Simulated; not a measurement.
# GeSe7N4: the cost of one run

Computed with an electronic-structure code (DFT PBEsol, scalar-relativistic, plane waves, PAW, unless a step's input says otherwise).

2 further runs of the same task are left out: 2 set aside as unsound or not needed. Runs told in other sessions of the task aren't counted.

**1. The starting structure**

Symmetry: P-3m1, No. 164, trigonal system. Conventional cell: a = 4.255 Å, b = 4.255 Å, c = 23.368 Å, α = 90.00°, β = 90.00°, γ = 120.00°. Around Ge (site symmetry -3m) lie 6 Te at 2.96 Å. Sb (site symmetry 3m) is surrounded by 6 Te at 3.00 to 3.14 Å. Around Sb (site symmetry 3m) lie 6 Te at 2.99 to 3.16 Å. Te (site symmetry 3m) is surrounded by 3 Sb at 3.00 Å. Te (site symmetry 3m) is surrounded by 3 Sb at 2.99 Å. Te (site symmetry 3m) is surrounded by 3 Ge at 2.96 Å and 3 Sb at 3.16 Å. Te (site symmetry -3m) is surrounded by 6 Sb at 3.14 Å.

Structure file:

```
CELL_PARAMETERS angstrom
4.25464 0.00000 0.00000
-2.12732 3.68463 0.00000
0.00000 0.00000 23.36762
ATOMIC_POSITIONS crystal
Ge 0.00000 0.00000 0.50000
Sb 0.66667 0.33333 0.91597
Sb 0.33333 0.66667 0.34430
Sb 0.33333 0.66667 0.08403
Sb 0.66667 0.33333 0.65570
Te 0.33333 0.66667 0.84264
Te 0.66667 0.33333 0.15736
Te 0.00000 0.00000 0.72882
Te 0.66667 0.33333 0.42917
Te 0.33333 0.66667 0.57083
Te 0.00000 0.00000 0.00000
Te 0.00000 0.00000 0.27118
```

It goes back to an entry of the Materials Project.

It is the result of an earlier relaxation at this level (volume 30.53 Å³/atom; gap on the mesh: none (metal)).

**2. Swap Sb → N, Te → Se**

GeSe7N4 starts from the relaxed positions of GeSb4Te7, with all lengths scaled by 0.832, a guess from tabulated radii.

**3. A first look at the start (GeSe7N4)**

input.yaml reads:

```yaml
crystal:
  lattice:
    - [3.5414517649, 0.0, 0.0]
    - [-1.7707258825, 3.0669871947, 0.0]
    - [0.0, 0.0, 19.450598481]
  atoms:
    - { symbol: Ge, position: [0.0, 0.0, 0.5] }
    - { symbol: "N", position: [0.6666666667, 0.3333333333, 0.9159719087] }
    - { symbol: "N", position: [0.3333333333, 0.6666666667, 0.3442998522] }
    - { symbol: "N", position: [0.3333333333, 0.6666666667, 0.0840280913] }
    - { symbol: "N", position: [0.6666666667, 0.3333333333, 0.6557001478] }
    - { symbol: Se, position: [0.3333333333, 0.6666666667, 0.8426438076] }
    - { symbol: Se, position: [0.6666666667, 0.3333333333, 0.1573561924] }
    - { symbol: Se, position: [0.0, 0.0, 0.7288187789] }
    - { symbol: Se, position: [0.6666666667, 0.3333333333, 0.4291742604] }
    - { symbol: Se, position: [0.3333333333, 0.6666666667, 0.5708257396] }
    - { symbol: Se, position: [0.0, 0.0, 0.0] }
    - { symbol: Se, position: [0.0, 0.0, 0.2711812211] }
basis:
  ecutwfc: 420
kpoints:
  mp_grid: { grid: [6, 6, 1] }
hamiltonian:
  xc: pbesol
scf:
  occupations: { method: gaussian, width: 0.1 }
output:
  forces: true
  stress: true
  eigenvalues: true
```

Run with:

```console
dft run input.yaml --threads 2 --pin off --max-ram 5120MiB --backend cpu --events-out ev --progress --plain --runs-dir out
```

What time and memory should one allow on 2 threads of Intel Xeon Platinum 8259CL at 2.50GHz (Skylake/Cascade Lake), shared host?

About 3.7 s, with a peak of 0.64 GiB.
